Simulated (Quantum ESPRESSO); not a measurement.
# NiMoIrPdW (I4mm) in Quantum ESPRESSO: band structure with LDA

Aim: the band structure of NiMoIrPdW with LDA.

All numbers are computed with Quantum ESPRESSO 7.5; they aren't measurements. Logs are shortened: lines on timing, memory, paths and dates and some standing lists are left out, and cuts for length are marked.

## Step 1: The structure

Symmetry: I4mm, No. 107, tetragonal system. The conventional cell has a = 2.740 Å, b = 2.740 Å, c = 19.433 Å, α = 90.00°, β = 90.00°, γ = 90.00°. Ni (site symmetry 4mm) has 4 Mo at 2.60 Å and 4 Pd at 2.67 Å and 4 Ni at 2.74 Å as nearest neighbours. Around Mo (site symmetry 4mm) lie 4 Ni at 2.60 Å and 4 Mo at 2.74 Å and 4 W at 2.94 Å. Pd (site symmetry 4mm) has 4 Ni at 2.67 Å and 4 Pd at 2.74 Å and 4 Ir at 2.83 Å as nearest neighbours. Ir (site symmetry 4mm) is surrounded by 4 W at 2.69 Å and 4 Ir at 2.74 Å and 4 Pd at 2.83 Å. W (site symmetry 4mm) has 4 Ir at 2.69 Å and 4 W at 2.74 Å and 4 Mo at 2.94 Å as nearest neighbours.

The cell was built by a generator and needn't be a form met in nature.

## Step 2: Band structure, LDA, collinear spin, ferromagnetic start

Contents of pw.in:

```
&CONTROL
  calculation = 'scf'
  prefix = 'pwscf'
  outdir = './tmp'
  pseudo_dir = './pseudo'
  tprnfor = .true.
  tstress = .true.
  disk_io = 'low'
/
&SYSTEM
  ibrav = 0
  celldm(1) = 8
  nat = 5
  ntyp = 5
  ecutwfc = 75
  nbnd = 64
  input_dft = 'pz'
  occupations = 'smearing'
  smearing = 'fd'
  degauss = 0.00367493
  nspin = 2
  starting_magnetization(1) = 0.0556
  starting_magnetization(2) = 0.0714
  starting_magnetization(3) = 0
  starting_magnetization(4) = 0.0353
  starting_magnetization(5) = 0
/
&ELECTRONS
  conv_thr = 1d-09
  electron_maxstep = 120
  mixing_beta = 0.3
/
ATOMIC_SPECIES
Ni    58.6934 Ni_ONCV_PBE-1.2.upf
Mo    95.9500 Mo_ONCV_PBE-1.2.upf
Pd   106.4200 Pd_ONCV_PBE-1.2.upf
Ir   192.2170 Ir_ONCV_PBE-1.2.upf
W    183.8400 W_ONCV_PBE-1.2.upf
CELL_PARAMETERS alat
 -0.3236250474728   0.3236250474728   2.2951833997678
  0.3236250474728  -0.3236250474728   2.2951833997678
  0.3236250474728   0.3236250474728  -2.2951833997678
ATOMIC_POSITIONS crystal
Ni     0.1986200000    0.1986200000    0.0000000000
Mo     0.6092200000    0.6092200000    0.0000000000
Pd     0.7931000000    0.7931000000    0.0000000000
Ir     0.3994400000    0.3994400000    0.0000000000
W      0.9956500000    0.9956500000    0.0000000000
K_POINTS automatic
8 8 8 0 0 0
```

Contents of bands.in:

```
&CONTROL
  calculation = 'bands'
  prefix = 'pwscf'
  outdir = './tmp'
  pseudo_dir = './pseudo'
  disk_io = 'low'
  verbosity = 'high'
/
&SYSTEM
  ibrav = 0
  celldm(1) = 8
  nat = 5
  ntyp = 5
  ecutwfc = 75
  nbnd = 64
  input_dft = 'pz'
  occupations = 'smearing'
  smearing = 'fd'
  degauss = 0.00367493
  nspin = 2
  starting_magnetization(1) = 0.0556
  starting_magnetization(2) = 0.0714
  starting_magnetization(3) = 0
  starting_magnetization(4) = 0.0353
  starting_magnetization(5) = 0
/
&ELECTRONS
  conv_thr = 1d-08
  electron_maxstep = 120
  mixing_beta = 0.3
  diago_full_acc = .true.
  startingwfc = 'random'
/
ATOMIC_SPECIES
Ni    58.6934 Ni_ONCV_PBE-1.2.upf
Mo    95.9500 Mo_ONCV_PBE-1.2.upf
Pd   106.4200 Pd_ONCV_PBE-1.2.upf
Ir   192.2170 Ir_ONCV_PBE-1.2.upf
W    183.8400 W_ONCV_PBE-1.2.upf
CELL_PARAMETERS alat
 -0.3236250474728   0.3236250474728   2.2951833997678
  0.3236250474728  -0.3236250474728   2.2951833997678
  0.3236250474728   0.3236250474728  -2.2951833997678
ATOMIC_POSITIONS crystal
Ni     0.1986200000    0.1986200000    0.0000000000
Mo     0.6092200000    0.6092200000    0.0000000000
Pd     0.7931000000    0.7931000000    0.0000000000
Ir     0.3994400000    0.3994400000    0.0000000000
W      0.9956500000    0.9956500000    0.0000000000
K_POINTS crystal
61
 0.0000000000  0.0000000000  0.0000000000 1
-0.0500000000  0.0500000000  0.0000000000 1
-0.1000000000  0.1000000000  0.0000000000 1
-0.1500000000  0.1500000000  0.0000000000 1
-0.2000000000  0.2000000000  0.0000000000 1
-0.2500000000  0.2500000000  0.0000000000 1
-0.3000000000  0.3000000000  0.0000000000 1
-0.3500000000  0.3500000000  0.0000000000 1
-0.4000000000  0.4000000000  0.0000000000 1
-0.4500000000  0.4500000000  0.0000000000 1
-0.5000000000  0.5000000000  0.0000000000 1
-0.5000000000  0.5000000000 -0.0099407573 1
-0.4649957684  0.4649957684 -0.0449449889 1
-0.4299915368  0.4299915368 -0.0799492205 1
-0.3949873051  0.3949873051 -0.1149534522 1
-0.3599830735  0.3599830735 -0.1499576838 1
-0.3249788419  0.3249788419 -0.1849619154 1
-0.2899746103  0.2899746103 -0.2199661470 1
-0.2549703786  0.2549703786 -0.2549703786 1
-0.2185460388  0.2185460388 -0.2185460388 1
-0.1821216990  0.1821216990 -0.1821216990 1
-0.1456973592  0.1456973592 -0.1456973592 1
-0.1092730194  0.1092730194 -0.1092730194 1
-0.0728486796  0.0728486796 -0.0728486796 1
-0.0364243398  0.0364243398 -0.0364243398 1
 0.0000000000  0.0000000000  0.0000000000 1
 0.5000000000  0.5000000000 -0.5000000000 1
 0.4693712973  0.5306287027 -0.5306287027 1
 0.4387425947  0.5612574053 -0.5612574053 1
 0.4081138920  0.5918861080 -0.5918861080 1
 0.3774851893  0.6225148107 -0.6225148107 1
 0.3468564867  0.6531435133 -0.6531435133 1
 0.3162277840  0.6837722160 -0.6837722160 1
 0.2855990813  0.7144009187 -0.7144009187 1
 0.2549703786  0.7450296214 -0.7450296214 1
 0.0000000000  0.5000000000 -0.5000000000 1
-0.0312500000  0.5312500000 -0.4687500000 1
-0.0625000000  0.5625000000 -0.4375000000 1
-0.0937500000  0.5937500000 -0.4062500000 1
-0.1250000000  0.6250000000 -0.3750000000 1
-0.1562500000  0.6562500000 -0.3437500000 1
-0.1875000000  0.6875000000 -0.3125000000 1
-0.2187500000  0.7187500000 -0.2812500000 1
-0.2500000000  0.7500000000 -0.2500000000 1
 0.0099407573  0.9900592427 -0.5000000000 1
 0.0449449889  0.9550550111 -0.5000000000 1
 0.0799492205  0.9200507795 -0.5000000000 1
 0.1149534522  0.8850465478 -0.5000000000 1
 0.1499576838  0.8500423162 -0.5000000000 1
 0.1849619154  0.8150380846 -0.5000000000 1
 0.2199661470  0.7800338530 -0.5000000000 1
 0.2549703786  0.7450296214 -0.5000000000 1
 0.2899746103  0.7100253897 -0.5000000000 1
 0.3249788419  0.6750211581 -0.5000000000 1
 0.3599830735  0.6400169265 -0.5000000000 1
 0.3949873051  0.6050126949 -0.5000000000 1
 0.4299915368  0.5700084632 -0.5000000000 1
 0.4649957684  0.5350042316 -0.5000000000 1
 0.5000000000  0.5000000000 -0.5000000000 1
-0.5000000000  0.5000000000  0.0000000000 1
-0.2500000000  0.7500000000 -0.2500000000 1
```

Potentials or basis: SG15 PBE 1.2.

On the command line:

```console
$ OMP_NUM_THREADS=1 mpirun -n 4 pw.x -nk 4 -in pw.in > pw.out
$ OMP_NUM_THREADS=1 mpirun -n 4 pw.x -nk 4 -in bands.in > bands.out
```

pw.out:

```text
This program is part of the open-source Quantum ESPRESSO suite
     for quantum simulation of materials; please cite
         "P. Giannozzi et al., J. Phys.:Condens. Matter 21 395502 (2009);
         "P. Giannozzi et al., J. Phys.:Condens. Matter 29 465901 (2017);
         "P. Giannozzi et al., J. Chem. Phys. 152 154105 (2020);
     in publications or presentations arising from this work. More details at

     IMPORTANT: XC functional enforced from input :
     Exchange-correlation= PZ
                           (   1   1   0   0   0   0   0)
     Any further DFT definition will be discarded
     Please, verify this is what you really want

     Message from routine setup:
     using ibrav=0 with symmetry is DISCOURAGED, use correct ibrav instead

     K-points division:     npool     =       4
     Subspace diagonalization in iterative solution of the eigenvalue problem:
     a serial algorithm will be used

     G-vector sticks info
     --------------------
     sticks:   dense  smooth     PW     G-vecs:    dense   smooth      PW
     Sum        3201    3201   1149                43193    43193    9317

     Using Slab Decomposition

     bravais-lattice index     =            0
     lattice parameter (alat)  =       8.0000  a.u.
     unit-cell volume          =     492.3020 (a.u.)^3
     number of atoms/cell      =            5
     number of atomic types    =            5
     number of electrons       =        95.00
     number of Kohn-Sham states=           64
     kinetic-energy cutoff     =      75.0000  Ry
     charge density cutoff     =     300.0000  Ry
     scf convergence threshold =      1.0E-09
     mixing beta               =       0.3000
     number of iterations used =            8  plain     mixing
     Exchange-correlation= PZ
                           (   1   1   0   0   0   0   0)

     celldm(1)=   8.000000  celldm(2)=   0.000000  celldm(3)=   0.000000
     celldm(4)=   0.000000  celldm(5)=   0.000000  celldm(6)=   0.000000

     crystal axes: (cart. coord. in units of alat)
               a(1) = (  -0.323625   0.323625   2.295183 )
               a(2) = (   0.323625  -0.323625   2.295183 )
               a(3) = (   0.323625   0.323625  -2.295183 )

     reciprocal axes: (cart. coord. in units 2 pi/alat)
               b(1) = (  0.000000  1.544998  0.217848 )
               b(2) = (  1.544998  0.000000  0.217848 )
               b(3) = (  1.544998  1.544998  0.000000 )

     PseudoPot. # 1 for Ni read from file:
     Ni_ONCV_PBE-1.2.upf
     Pseudo is Norm-conserving, Zval = 18.0
     Generated using ONCVPSP code by D. R. Hamann
     Using radial grid of  602 points,  6 beta functions with:
                l(1) =   0
                l(2) =   0
                l(3) =   1
                l(4) =   1
                l(5) =   2
                l(6) =   2

     PseudoPot. # 2 for Mo read from file:
     Mo_ONCV_PBE-1.2.upf
     Pseudo is Norm-conserving, Zval = 14.0
     Generated using ONCVPSP code by D. R. Hamann
     Using radial grid of  602 points,  6 beta functions with:
[... 37 lines left out ...]
     Using radial grid of  602 points,  8 beta functions with:
                l(1) =   0
                l(2) =   0
                l(3) =   1
                l(4) =   1
                l(5) =   2
                l(6) =   2
                l(7) =   3
                l(8) =   3

     atomic species   valence    mass     pseudopotential
     Ni               18.00    58.69340     Ni( 1.00)
     Mo               14.00    95.95000     Mo( 1.00)
     Pd               18.00   106.42000     Pd( 1.00)
     Ir               17.00   192.21700     Ir( 1.00)
     W                28.00   183.84000     W ( 1.00)

     Starting magnetic structure
     atomic species   magnetization
     Ni              0.056
     Mo              0.071
     Pd              0.000
     Ir              0.035
     W               0.000

      8 Sym. Ops. (no inversion) found

   Cartesian axes

     site n.     atom                  positions (alat units)
         1        Ni     tau(   1) = (  -0.0000000  -0.0000000   0.9117387  )
         2        Mo     tau(   2) = (  -0.0000000  -0.0000000   2.7965433  )
         3        Pd     tau(   3) = (   0.0000000   0.0000000   3.6406199  )
         4        Ir     tau(   4) = (   0.0000000   0.0000000   1.8335761  )
         5        W      tau(   5) = (  -0.0000000  -0.0000000   4.5703987  )

     number of k points=    59  Fermi-Dirac smearing, width (Ry)=  0.0037
                       cart. coord. in units 2pi/alat
        k(    1) = (   0.0000000   0.0000000   0.0000000), wk =   0.0019531
        k(    2) = (   0.1931247   0.1931247   0.0000000), wk =   0.0078125
        k(    3) = (   0.3862495   0.3862495   0.0000000), wk =   0.0078125
        k(    4) = (   0.5793742   0.5793742   0.0000000), wk =   0.0078125
        k(    5) = (  -0.7724989  -0.7724989   0.0000000), wk =   0.0039062
        k(    6) = (   0.1931247   0.0000000   0.0272309), wk =   0.0156250
[... 51 lines left out ...]
        k(   58) = (  -1.3518731  -0.1931247   0.0000000), wk =   0.0078125
        k(   59) = (  -1.5449978  -1.5449978  -0.2178475), wk =   0.0019531

     Dense  grid:    43193 G-vectors     FFT dimensions: ( 108, 108, 108)

     Generating pointlists ...
     new r_m :   0.2536 (alat units)  2.0286 (a.u.) for type    1
     new r_m :   0.2536 (alat units)  2.0286 (a.u.) for type    2
     new r_m :   0.2601 (alat units)  2.0807 (a.u.) for type    3
     new r_m :   0.2624 (alat units)  2.0988 (a.u.) for type    4
     new r_m :   0.2624 (alat units)  2.0988 (a.u.) for type    5

     Initial potential from superposition of free atoms

     starting charge      94.7333, renormalised to      95.0000
     Starting wfcs are random

     Self-consistent Calculation

     iteration #  1     ecut=    75.00 Ry     beta= 0.30
     Davidson diagonalization with overlap
     ethr =  1.00E-02,  avg # of iterations =  9.9

     total energy              =   -1452.19977144 Ry
     estimated scf accuracy    <       3.37909179 Ry
[... 224 lines left out ...]
     iteration # 24     ecut=    75.00 Ry     beta= 0.30
     Davidson diagonalization with overlap
     ethr =  1.40E-11,  avg # of iterations =  1.5

     Magnetic moment per site  (integrated on atomic sphere of radius R)
     atom   1 (R=0.254)  charge= 16.9516  magn= -0.0000
     atom   2 (R=0.254)  charge= 11.2966  magn=  0.0001
     atom   3 (R=0.260)  charge= 16.2168  magn=  0.0000
     atom   4 (R=0.262)  charge= 14.7211  magn=  0.0001
     atom   5 (R=0.262)  charge= 25.3266  magn= -0.0000

     End of self-consistent calculation

     Number of k-points >= 100: set verbosity='high' to print the bands.

     the Fermi energy is    23.7874 ev

!    total energy              =   -1453.66331899 Ry
     estimated scf accuracy    <          4.7E-10 Ry
     smearing contrib. (-TS)   =      -0.00283433 Ry
     internal energy E=F+TS    =   -1453.66048466 Ry

     The total energy is F=E-TS. E is the sum of the following terms:
     one-electron contribution =    -495.50291937 Ry
     hartree contribution      =     316.82973764 Ry
     xc contribution           =    -132.30079742 Ry
     ewald contribution        =   -1142.68650551 Ry

     total magnetization       =     0.00 Bohr mag/cell
     absolute magnetization    =     0.00 Bohr mag/cell

     convergence has been achieved in  24 iterations

     Forces acting on atoms (cartesian axes, Ry/au):

     atom    1 type  1   force =     0.00000000    0.00000000   -0.00562848
     atom    2 type  2   force =     0.00000000   -0.00000000    0.00544015
     atom    3 type  3   force =    -0.00000000   -0.00000000   -0.00057894
     atom    4 type  4   force =    -0.00000000    0.00000000    0.01680328
     atom    5 type  5   force =     0.00000000   -0.00000000   -0.01603601

     Total force =     0.024518     Total SCF correction =     0.000070

     Computing stress (Cartesian axis) and pressure

          total   stress  (Ry/bohr**3)                   (kbar)     P=     -168.43
  -0.00112156  -0.00000000  -0.00000000         -164.99       -0.00       -0.00
  -0.00000000  -0.00112156  -0.00000000           -0.00     -164.99       -0.00
  -0.00000000  -0.00000000  -0.00119170           -0.00       -0.00     -175.31

=------------------------------------------------------------------------------=
   JOB DONE.
=------------------------------------------------------------------------------=
```

Wall time 48 min (4 MPI ranks of Intel Xeon 6975P-C (Granite Rapids), shared host); peak memory 1.7 GiB.

Results:

- Free energy: -19778.0970 eV
- Pressure: -16.8 GPa
- Largest force: 0.432 eV/Å
- Band gap on the k mesh: none (metal or under the smearing width)
- Net moment: 0.00 μB per cell
- Absolute moment: 0.00 μB per cell
- Valence electrons inside the program's atomic spheres: Ni 16.95; Mo 11.30; Pd 16.22; Ir 14.72; W 25.33

Forces on the atoms (eV/Å):
```
Ni   0.000  0.000 -0.145
Mo   0.000  0.000  0.140
Pd   0.000  0.000 -0.015
Ir   0.000  0.000  0.432
W    0.000  0.000 -0.412
```

Stress tensor (GPa, compression positive):
```
-16.50   0.00   0.00
  0.00 -16.50   0.00
  0.00   0.00 -17.53
```

Levels at the corners of the path, in eV from the Fermi level:
Spin up:
| point | band 43 | band 44 | band 45 | band 46 | band 47 | band 48 | band 49 | band 50 | band 51 | band 52 |
| --- | --- | --- | --- | --- | --- | --- | --- | --- | --- | --- |
| Γ | -1.15 | -1.06 | -0.91 | -0.91 | -0.65 | 0.11 | 0.31 | 1.10 | 1.28 | 1.28 |
| X | -0.42 | 0.12 | 0.19 | 0.23 | 1.94 | 1.99 | 2.39 | 2.72 | 2.79 | 4.73 |
| Y | -0.42 | 0.12 | 0.15 | 0.25 | 1.88 | 2.03 | 2.39 | 2.72 | 2.81 | 4.71 |
| S | -1.63 | -1.47 | -1.08 | -0.77 | -0.55 | 0.07 | 0.65 | 0.80 | 1.32 | 1.40 |
| Γ | -1.15 | -1.06 | -0.91 | -0.91 | -0.65 | 0.11 | 0.31 | 1.10 | 1.28 | 1.28 |
| Z | -1.31 | -1.15 | -0.70 | -0.70 | -0.65 | -0.08 | 0.28 | 0.31 | 1.10 | 1.10 |
| S1 | -1.63 | -1.47 | -1.08 | -0.77 | -0.55 | 0.07 | 0.65 | 0.80 | 1.32 | 1.40 |
| N | -1.57 | -1.20 | -1.11 | -0.93 | -0.77 | 0.32 | 0.58 | 0.79 | 1.21 | 1.41 |
| P | -0.42 | 0.12 | 0.18 | 1.05 | 1.05 | 1.99 | 2.39 | 2.72 | 3.76 | 3.76 |
| Y1 | -0.42 | 0.12 | 0.15 | 0.25 | 1.88 | 2.03 | 2.39 | 2.72 | 2.81 | 4.71 |
| Z | -1.31 | -1.15 | -0.70 | -0.70 | -0.65 | -0.08 | 0.28 | 0.31 | 1.10 | 1.10 |
| X | -0.42 | 0.12 | 0.19 | 0.23 | 1.94 | 1.99 | 2.39 | 2.72 | 2.79 | 4.73 |
| P | -0.42 | 0.12 | 0.18 | 1.05 | 1.05 | 1.99 | 2.39 | 2.72 | 3.76 | 3.76 |
Spin down:
```tsv
point	band 45	band 46	band 47	band 48	band 49	band 50
Γ	-0.91	-0.91	-0.65	0.11	0.31	1.10
X	0.19	0.23	1.94	1.99	2.39	2.72
Y	0.15	0.25	1.88	2.03	2.39	2.72
S	-1.08	-0.77	-0.55	0.07	0.65	0.80
Γ	-0.91	-0.91	-0.65	0.11	0.31	1.10
Z	-0.70	-0.70	-0.65	-0.08	0.28	0.31
S1	-1.08	-0.77	-0.55	0.07	0.65	0.80
N	-1.11	-0.93	-0.77	0.32	0.58	0.79
P	0.18	1.05	1.05	1.99	2.39	2.72
Y1	0.15	0.25	1.88	2.03	2.39	2.72
Z	-0.70	-0.70	-0.65	-0.08	0.28	0.31
X	0.19	0.23	1.94	1.99	2.39	2.72
P	0.18	1.05	1.05	1.99	2.39	2.72
```

Caveat: the k mesh is coarse (spacing up to 0.41 Å⁻¹), so the values aren't converged; the potentials were made for another functional, which shifts forces and pressure; spin-orbit coupling is left out, which moves the levels of the heavy elements.
